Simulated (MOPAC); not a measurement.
# C2H5ClGeO (SMILES O[C]1(Cl)[CH2][GeH2]1): MNDO (COSMO hexane)

Aim: a structure relaxation of C2H5ClGeO. 

The calculation is run with MOPAC 23.2.5.

5 further runs of the same task are left out: 1 that didn't finish, 4 set aside as unsound or not needed.

## 1. The molecule

C2H5ClGeO: 10 atoms, total charge 0, spin state singlet. SMILES: `O[C]1(Cl)[CH2][GeH2]1`. The shape comes from a force field and isn't a relaxed structure. This is one conformer, not always the lowest. The run starts from this shape.

Bond lengths: O1–C2 1.380 Å, C2–Cl3 1.754 Å, C2–C4 1.420 Å, C2–Ge5 1.978 Å, C4–Ge5 1.954 Å, O1–H6 1.009 Å, C4–H7 1.087 Å, C4–H8 1.143 Å, Ge5–H9 1.592 Å, Ge5–H10 1.536 Å. Some angles: O1–C2–Cl3 115.3°, O1–C2–C4 118.4°, O1–C2–Ge5 117.4°, Cl3–C2–C4 114.2°, Cl3–C2–Ge5 115.3°, C4–C2–Ge5 67.9°, C2–C4–Ge5 69.7°, C2–Ge5–C4 42.3°, C2–O1–H6 106.1°, C2–C4–H7 119.6°.

## 2. A geometry optimisation at MNDO (COSMO hexane)

job.py reads:

```python
from ase.calculators.mopac import MOPAC
from ase.optimize import BFGS
from ase import Atoms

atoms = Atoms(
    ['O', 'C', 'Cl', 'C', 'Ge', 'H', 'H', 'H', 'H', 'H'],
    positions=[
        [-0.405300, -0.340600, 1.674300],
        [0.267100, -0.396500, 0.470500],
        [1.928600, -0.949800, 0.566000],
        [-0.434000, -0.857100, -0.674900],
        [-0.067800, 1.056300, -0.829100],
        [-0.002200, 0.430400, 2.184700],
        [0.073300, -1.495400, -1.394200],
        [-1.544300, -1.044200, -0.475800],
        [-1.018800, 2.092800, -0.084100],
        [1.286600, 1.452900, -1.434500],
    ],
)
calc = MOPAC(label="job", method="MNDO", task="1SCF GRADIENTS EPS=1.88 THREADS=1 AUX(PRECISION=6)", charge=0)
atoms.calc = calc
opt = BFGS(atoms, trajectory="opt.traj")
done = opt.run(fmax=0.05, steps=80)
print("converged:", done)
energy = atoms.get_potential_energy()
print("energy / eV: %.6f" % energy)
print("forces (eV/A):")
for sym, f in zip(atoms.get_chemical_symbols(), atoms.get_forces()):
    print(f"{sym:2s} {f[0]:10.5f} {f[1]:10.5f} {f[2]:10.5f}")
homo, lumo = calc.get_homo_lumo_levels()
print(f"HOMO {homo:.3f} eV, LUMO {lumo:.3f} eV, gap {lumo - homo:.3f} eV")
print("heat of formation (kcal/mol): %.4f" % (calc.get_final_heat_of_formation() / 0.0433641153))
print("final positions (A):")
for atom in atoms:
    print(f"{atom.symbol:2s} {atom.x:11.6f} {atom.y:11.6f} {atom.z:11.6f}")
```

Command:

```bash
$ export ASE_MOPAC_COMMAND="mopac PREFIX.mop > /dev/null 2>&1"
$ python job.py
```

What it wrote:

```text
Step          Energy          fmax
BFGS:    0        -0.178034        5.358447
BFGS:    1        -0.641527        2.370862
BFGS:    2        -0.829254        1.172680
BFGS:    3        -0.979506        0.931562
BFGS:    4        -1.034086        0.964099
BFGS:    5        -1.097391        0.653501
BFGS:    6        -1.123940        0.581688
BFGS:    7        -1.165453        0.542827
BFGS:    8        -1.193484        0.525513
BFGS:    9        -1.215386        0.472852
BFGS:   10        -1.232294        0.361843
BFGS:   11        -1.248585        0.364499
BFGS:   12        -1.261286        0.276669
BFGS:   13        -1.270204        0.205874
BFGS:   14        -1.274429        0.168017
BFGS:   15        -1.278376        0.166042
BFGS:   16        -1.281334        0.147141
BFGS:   17        -1.284562        0.149709
BFGS:   18        -1.287067        0.138956
BFGS:   19        -1.289533        0.200909
BFGS:   20        -1.292161        0.207898
BFGS:   21        -1.293666        0.144805
BFGS:   22        -1.295376        0.097873
BFGS:   23        -1.297087        0.126058
BFGS:   24        -1.300966        0.149809
BFGS:   25        -1.301887        0.143597
BFGS:   26        -1.303133        0.080843
BFGS:   27        -1.303536        0.056321
BFGS:   28        -1.303781        0.040054
converged: True
energy / eV: -1.303781
forces (eV/A):
O     0.01947    0.01688   -0.03066
C     0.02287   -0.00469   -0.01609
Cl   -0.01749    0.01528   -0.01606
C    -0.01811   -0.01611    0.00358
Ge    0.00205   -0.02002    0.01940
H    -0.00721   -0.00907    0.01060
H     0.00723    0.00083    0.02481
H    -0.01714   -0.01886    0.00152
H    -0.00186    0.02500   -0.01999
H     0.01021    0.01076    0.02289
HOMO -9.612 eV, LUMO 0.556 eV, gap 10.168 eV
heat of formation (kcal/mol): -30.0659
final positions (A):
O    -0.341436   -0.493882    1.771606
C     0.289448   -0.278109    0.582161
Cl    1.990308   -0.973763    0.671572
C    -0.483418   -0.714873   -0.686599
Ge    0.033504    1.115940   -0.773109
H    -0.024157    0.103261    2.438625
H    -0.001874   -1.485244   -1.305983
H    -1.527217   -1.021873   -0.526236
H    -0.987730    2.153007   -0.503871
H     1.135773    1.544336   -1.665267
```

The calculator wrote job.mop:

```
MNDO 1SCF GRADIENTS EPS=1.88 THREADS=1 AUX(PRECISION=6) DISP RELSCF=0.0001 
Title: ASE calculation

 O  -0.34143598516946444 1 -0.4938822968658304 1 1.771606222302034 1
 C  0.2894478678018596 1 -0.2781089692703572 1 0.5821609959498766 1
 Cl 1.990307527814951 1 -0.9737625490290632 1 0.6715724131610296 1
 C  -0.4834181522966071 1 -0.7148726912311083 1 -0.686599427467482 1
 Ge 0.033503813928110755 1 1.115939549262118 1 -0.7731085325407956 1
 H  -0.024156513731783544 1 0.10326149437797912 1 2.438624524684201 1
 H  -0.0018742768534799799 1 -1.4852444627926351 1 -1.3059826272190813 1
 H  -1.527216964244917 1 -1.021872805106129 1 -0.5262360441710661 1
 H  -0.9877301069294477 1 2.1530066327257327 1 -0.503870649429473 1
 H  1.1357727504654973 1 1.5443360689299965 1 -1.6652668632325047 1
```

Run time: 2 s. Hardware: 1 thread of Arm Neoverse N1, shared host.

Step by step:

```csv
step,energy from the first frame kept (eV),largest force (eV/Å)
0,0.0000,5.3584
2,-0.6512,1.1727
4,-0.8561,0.9641
6,-0.9459,0.5817
8,-1.0154,0.5255
10,-1.0543,0.3618
12,-1.0833,0.2767
14,-1.0964,0.1680
16,-1.1033,0.1471
18,-1.1090,0.1390
20,-1.1141,0.2079
22,-1.1173,0.0979
24,-1.1229,0.1498
26,-1.1251,0.0808
28,-1.1257,0.0401
```

After the run. Bond lengths: O1–C2 1.364 Å, C2–Cl3 1.840 Å, C2–C4 1.548 Å, C2–Ge5 1.961 Å, C4–Ge5 1.904 Å, O1–H6 0.950 Å, C4–H7 1.100 Å, C4–H8 1.100 Å, Ge5–H9 1.480 Å, Ge5–H10 1.481 Å. Some angles: O1–C2–Cl3 109.0°, O1–C2–C4 116.1°, O1–C2–Ge5 130.9°, Cl3–C2–C4 113.2°, Cl3–C2–Ge5 115.0°, C4–C2–Ge5 64.5°, C2–C4–Ge5 68.3°, C2–Ge5–C4 47.2°, C2–O1–H6 111.0°, C2–C4–H7 116.1°.

## 3. What came out

At MNDO (COSMO hexane):

| quantity | value |
| --- | --- |
| total energy at the end | -39.79622 Eh |
| dipole moment | 4.99 D |
| HOMO energy | -9.61 eV |
| LUMO energy | 0.56 eV |
| HOMO–LUMO gap | 10.17 eV |
| heat of formation | -30.1 kcal/mol |

**Reading.** At the final geometry: Bond lengths: O1–C2 1.364 Å, C2–Cl3 1.840 Å, C2–C4 1.548 Å, C2–Ge5 1.961 Å, C4–Ge5 1.904 Å, O1–H6 0.950 Å, C4–H7 1.100 Å, C4–H8 1.100 Å, Ge5–H9 1.480 Å, Ge5–H10 1.481 Å. Some angles: O1–C2–Cl3 109.0°, O1–C2–C4 116.1°, O1–C2–Ge5 130.9°, Cl3–C2–C4 113.2°, Cl3–C2–Ge5 115.0°, C4–C2–Ge5 64.5°, C2–C4–Ge5 68.3°, C2–Ge5–C4 47.2°, C2–O1–H6 111.0°, C2–C4–H7 116.1°. The optimisation took 28 steps and changed the energy by -1.126 eV.
